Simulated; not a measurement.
# S started on an O site in orthorhombic Pca2_1 HfO2, 96 atoms, charge 0, part 2 of 2

PAW.

### Step 3. HSE06 on the final geometry

Contents of in.yaml:

```yaml
crystal:
  lattice:
    - [10.456577, 0.000000, 0.000000]
    - [0.000000, 10.034553, 0.000000]
    - [0.000000, 0.000000, 10.083143]
  atoms:
    - { symbol: Hf, position: [0.015529, 0.131656, 0.124473] }
    - { symbol: Hf, position: [0.017621, 0.134006, 0.623281] }
    - { symbol: Hf, position: [0.016132, 0.633356, 0.124614] }
    - { symbol: Hf, position: [0.017722, 0.637530, 0.623164] }
    - { symbol: Hf, position: [0.517133, 0.131092, 0.122555] }
    - { symbol: Hf, position: [0.511519, 0.117122, 0.638815] }
    - { symbol: Hf, position: [0.516600, 0.632920, 0.122927] }
    - { symbol: Hf, position: [0.516373, 0.632677, 0.621564] }
    - { symbol: Hf, position: [0.464873, 0.373463, 0.353105] }
    - { symbol: Hf, position: [0.488043, 0.364375, 0.873787] }
    - { symbol: Hf, position: [0.483080, 0.864958, 0.370375] }
    - { symbol: Hf, position: [0.482584, 0.861303, 0.874310] }
    - { symbol: Hf, position: [0.982566, 0.365075, 0.373083] }
    - { symbol: Hf, position: [0.989351, 0.368634, 0.879924] }
    - { symbol: Hf, position: [0.982631, 0.865484, 0.373064] }
    - { symbol: Hf, position: [0.984137, 0.865827, 0.873977] }
    - { symbol: Hf, position: [0.262219, 0.362803, 0.115434] }
    - { symbol: Hf, position: [0.267192, 0.367959, 0.620757] }
    - { symbol: Hf, position: [0.266092, 0.865548, 0.122977] }
    - { symbol: Hf, position: [0.265514, 0.865739, 0.621186] }
    - { symbol: Hf, position: [0.764303, 0.365922, 0.126051] }
    - { symbol: Hf, position: [0.783856, 0.374830, 0.638482] }
    - { symbol: Hf, position: [0.766361, 0.863429, 0.124587] }
    - { symbol: Hf, position: [0.767245, 0.865467, 0.623309] }
    - { symbol: Hf, position: [0.231764, 0.133880, 0.372257] }
    - { symbol: Hf, position: [0.234321, 0.132475, 0.871041] }
    - { symbol: Hf, position: [0.231217, 0.636217, 0.374575] }
    - { symbol: Hf, position: [0.233706, 0.632418, 0.871093] }
    - { symbol: Hf, position: [0.735513, 0.130473, 0.371939] }
    - { symbol: Hf, position: [0.738445, 0.133080, 0.878984] }
    - { symbol: Hf, position: [0.733374, 0.632484, 0.376518] }
    - { symbol: Hf, position: [0.732112, 0.637010, 0.873445] }
    - { symbol: O, position: [0.183646, 0.034468, 0.053093] }
    - { symbol: O, position: [0.183860, 0.036251, 0.553678] }
    - { symbol: O, position: [0.180744, 0.532533, 0.048424] }
    - { symbol: O, position: [0.182022, 0.538408, 0.554483] }
    - { symbol: O, position: [0.685593, 0.034297, 0.057775] }
    - { symbol: O, position: [0.682701, 0.032264, 0.556534] }
    - { symbol: O, position: [0.683644, 0.535279, 0.054169] }
    - { symbol: O, position: [0.691611, 0.546096, 0.567309] }
    - { symbol: O, position: [0.303718, 0.468075, 0.293797] }
    - { symbol: O, position: [0.319610, 0.464710, 0.804111] }
    - { symbol: O, position: [0.314961, 0.963827, 0.303390] }
    - { symbol: O, position: [0.322216, 0.967986, 0.797765] }
    - { symbol: O, position: [0.812824, 0.462064, 0.308024] }
    - { symbol: O, position: [0.821395, 0.467108, 0.817386] }
    - { symbol: O, position: [0.815628, 0.959537, 0.305319] }
    - { symbol: O, position: [0.818412, 0.964993, 0.803202] }
    - { symbol: O, position: [0.434625, 0.460160, 0.058967] }
    - { symbol: O, position: [0.424137, 0.476070, 0.541467] }
    - { symbol: O, position: [0.433233, 0.961030, 0.053947] }
    - { symbol: O, position: [0.431813, 0.962412, 0.550009] }
    - { symbol: O, position: [0.936005, 0.461342, 0.061983] }
    - { symbol: O, position: [0.938035, 0.467143, 0.554455] }
    - { symbol: O, position: [0.933545, 0.962778, 0.054567] }
    - { symbol: O, position: [0.934407, 0.963874, 0.554168] }
    - { symbol: O, position: [0.063827, 0.035422, 0.304013] }
    - { symbol: O, position: [0.068300, 0.033740, 0.804439] }
    - { symbol: O, position: [0.062143, 0.538096, 0.306933] }
    - { symbol: O, position: [0.067223, 0.535854, 0.802132] }
    - { symbol: O, position: [0.567150, 0.033594, 0.302170] }
    - { symbol: O, position: [0.568393, 0.033154, 0.814286] }
    - { symbol: O, position: [0.564872, 0.537418, 0.303621] }
    - { symbol: O, position: [0.566688, 0.535895, 0.804378] }
    - { symbol: O, position: [0.375480, 0.226205, 0.240829] }
    - { symbol: O, position: [0.385614, 0.233244, 0.746410] }
    - { symbol: O, position: [0.382030, 0.728824, 0.247549] }
    - { symbol: O, position: [0.381917, 0.729446, 0.747347] }
    - { symbol: O, position: [0.880673, 0.227181, 0.251277] }
    - { symbol: O, position: [0.891830, 0.233224, 0.755575] }
    - { symbol: O, position: [0.881594, 0.727441, 0.249587] }
    - { symbol: O, position: [0.882740, 0.729536, 0.750123] }
    - { symbol: O, position: [0.129786, 0.271003, 0.247621] }
    - { symbol: O, position: [0.137099, 0.270026, 0.749583] }
    - { symbol: O, position: [0.131956, 0.770306, 0.249063] }
    - { symbol: O, position: [0.133307, 0.771219, 0.749070] }
    - { symbol: O, position: [0.629484, 0.267657, 0.246848] }
    - { symbol: O, position: [0.641764, 0.267640, 0.762288] }
    - { symbol: O, position: [0.632655, 0.768273, 0.248825] }
    - { symbol: O, position: [0.631347, 0.773571, 0.749893] }
    - { symbol: O, position: [0.115413, 0.271705, 0.499173] }
    - { symbol: O, position: [0.117881, 0.265774, 0.998908] }
    - { symbol: O, position: [0.116844, 0.772556, 0.498962] }
    - { symbol: O, position: [0.117860, 0.769291, 0.999131] }
    - { symbol: O, position: [0.617276, 0.268724, 0.003309] }
    - { symbol: O, position: [0.615227, 0.770192, 0.497946] }
    - { symbol: O, position: [0.617662, 0.769447, 0.999557] }
    - { symbol: O, position: [0.358986, 0.235194, 0.492692] }
    - { symbol: O, position: [0.368097, 0.228142, 0.993968] }
    - { symbol: O, position: [0.365001, 0.733124, 0.496922] }
    - { symbol: O, position: [0.367192, 0.727108, 0.997978] }
    - { symbol: O, position: [0.871167, 0.228208, 0.503493] }
    - { symbol: O, position: [0.868340, 0.230390, 0.003336] }
    - { symbol: O, position: [0.868375, 0.730541, 0.498659] }
    - { symbol: O, position: [0.867489, 0.728334, 0.999707] }
    - { symbol: S, position: [0.611446, 0.290267, 0.508996] }
  symmetry: { detect: false }
kpoints:
  mp_grid: { grid: [1, 1, 1], shift: [0.25, 0.25, 0.25] }
hamiltonian:
  xc: hse06
scf:
  occupations: { method: fermi_dirac, width: 0.01 }
output:
  forces: true
  eigenvalues: true
  populations: true
  eigenstates: { kpoints: [[0.25, 0.25, 0.25]], e_range: [-6.0, 6.0], localisation: true }
```

Run with:

```console
dft run in.yaml --threads 8 --pin off --max-ram 118750MiB --runs-dir r --events-out ev --progress --plain --backend cuda --devices 0, --max-vram 170GiB
```

From the report of the run (the log itself wasn't saved):

```csv
item,value
plane waves,20751
k points,1
bands,730
electrons,1216
SCF iterations,22
outer exchange loops,3
free energy (eV),-539908.8329
E at zero smearing (eV),-539908.8329
Fermi energy (eV),17.581
largest force (eV/Å),0.149 on atom 9
```

Wall time 51 s (1 × NVIDIA GB200 with 8 threads of Arm Neoverse-V2, shared host); peak host memory 5 GiB.

At the single k point (¼, ¼, ¼) the filled levels end at 14.974 eV and the empty ones begin at 20.189 eV, a spacing of 5.21 eV. This point lies off Γ, so the spacing can exceed the gap by much.

The states next to the gap (eigenstates.tsv), from the top filled level:

```csv
level (eV),spin,filling,atoms sharing it,main element,its share,largest atom
0.00,both,2.00,5.0,O,0.48,S96 (0.41)
5.21,both,0.00,42.6,Hf,0.59,–
5.27,both,0.00,44.4,Hf,0.59,–
5.37,both,0.00,44.8,Hf,0.60,–
5.43,both,0.00,55.3,Hf,0.60,–
5.46,both,0.00,58.3,Hf,0.61,–
5.51,both,0.00,55.8,Hf,0.62,–
5.57,both,0.00,51.5,Hf,0.61,–
```

The largest force by HSE06 is 0.15 eV/Å, on Hf9: the geometry is not this level's minimum.

### Step 4. r²SCAN on the same atoms

in.yaml, as its differences from that of step 3:

```diff
@@ -106,3 +106,3 @@
 hamiltonian:
-  xc: hse06
+  xc: r2scan
 scf:
```

Run with:

```console
dft run in.yaml --threads 8 --pin off --max-ram 118750MiB --runs-dir r --events-out ev --progress --plain --backend cuda --devices 0, --max-vram 170GiB
```

Only the run's report was kept, not its log:

```csv
item,value
plane waves,26847
k points,1
bands,730
electrons,1216
SCF iterations,10
free energy (eV),-540377.4892
E at zero smearing (eV),-540377.4892
Fermi energy (eV),17.640
largest force (eV/Å),0.127 on atom 9
```

Wall time 5 s (1 × NVIDIA GB200 with 8 threads of Arm Neoverse-V2, shared host); peak host memory 3.7 GiB.

At the single k point (¼, ¼, ¼) the filled levels end at 15.510 eV and the empty ones begin at 19.769 eV, a spacing of 4.26 eV. This point lies off Γ, so the spacing can exceed the gap by much.

The states next to the gap (eigenstates.tsv), from the top filled level:

```csv
level (eV),spin,filling,atoms sharing it,main element,its share,largest atom
0.00,both,2.00,5.7,O,0.51,S96 (0.38)
4.26,both,0.00,43.1,Hf,0.61,–
4.31,both,0.00,43.2,Hf,0.61,–
4.40,both,0.00,42.9,Hf,0.62,–
4.46,both,0.00,53.4,Hf,0.62,–
4.49,both,0.00,55.8,Hf,0.63,–
4.53,both,0.00,54.5,Hf,0.62,–
4.59,both,0.00,52.0,Hf,0.63,–
```

On these atoms r²SCAN leaves forces up to 0.13 eV/Å (on Hf9), as they were relaxed at another level of theory (and may have been on other k points).

### Step 5. Results

What follows sums up all 2 parts.

| level | time | top filled to lowest empty (eV) |
| --- | --- | --- |
| PBEsol, relaxation | 6.3 s (GPU) | 3.71 |
| HSE06 | 51 s (GPU) | 5.21 |
| r²SCAN | 5 s (GPU) | 4.26 |

```
     quantity                             value
   relaxation  6 recorded steps, 3.54 eV gained
largest shift                      0.30 Å (Hf9)
```

Relaxation gains 3.54 eV, with shifts up to 0.30 Å (Hf9). At the same k points, PBEsol gives a spacing 1.51 eV smaller and r²SCAN gives a spacing 0.96 eV smaller than the 5.21 eV of HSE06. In a defect cell this spacing can involve defect levels, so it need not be the gap. The price of HSE06 is about 10 times the time of r²SCAN here.
